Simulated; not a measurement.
**Ga₂HO (doublet): from a generated start to a stationary point**

Computed with an electronic-structure code, Gaussian basis. Level: UKS PBE0/def2-TZVP.

**1. The starting structure**

4 atoms, charge 0, spin multiplicity 2.

Atoms are counted from 1 here; the program's logs count them from 0.

Bond lengths: Ga2–O3 1.757 Å, O3–H4 0.952 Å. Angles: Ga2–O3–H4 180.0°.

As a file:

```xyz
4

Ga    0.0000    0.0000   -3.2610
Ga    0.0000    0.0000   -0.4015
O     0.0000    0.0000    1.3552
H     0.0000    0.0000    2.3073
```

The start was built by rule and, where that kept it together, relaxed with GFN2-xTB. Sticks and bond lists go by distance. No spin-orbit coupling is included. 

**2. The run**

in.yaml

```yaml
crystal:
  periodic: [false, false, false]
  atoms:
    - {symbol: Ga, position_ang: [0.000000, 0.000000, -3.260992]}
    - {symbol: Ga, position_ang: [0.000000, 0.000000, -0.401501]}
    - {symbol: O, position_ang: [0.000000, 0.000000, 1.355159]}
    - {symbol: H, position_ang: [0.000000, 0.000000, 2.307334]}
basis:
  gaussian: {orbitals: def2-TZVP}
magnetization: {spin_polarized: true, initial_magnetization: 1}
hamiltonian: {xc: pbe0}
relax: {f_tol: 0.004, max_steps: 80}
```

Command:

```console
> dft run in.yaml --threads 1 --pin off --events-out ev --progress --plain --max-ram 2176MiB
```

Q: Estimate wall time and peak memory on 1 thread of Intel Xeon Platinum 8175M at 2.50GHz, shared host.

About 92 s, with a peak of 0.41 GiB.
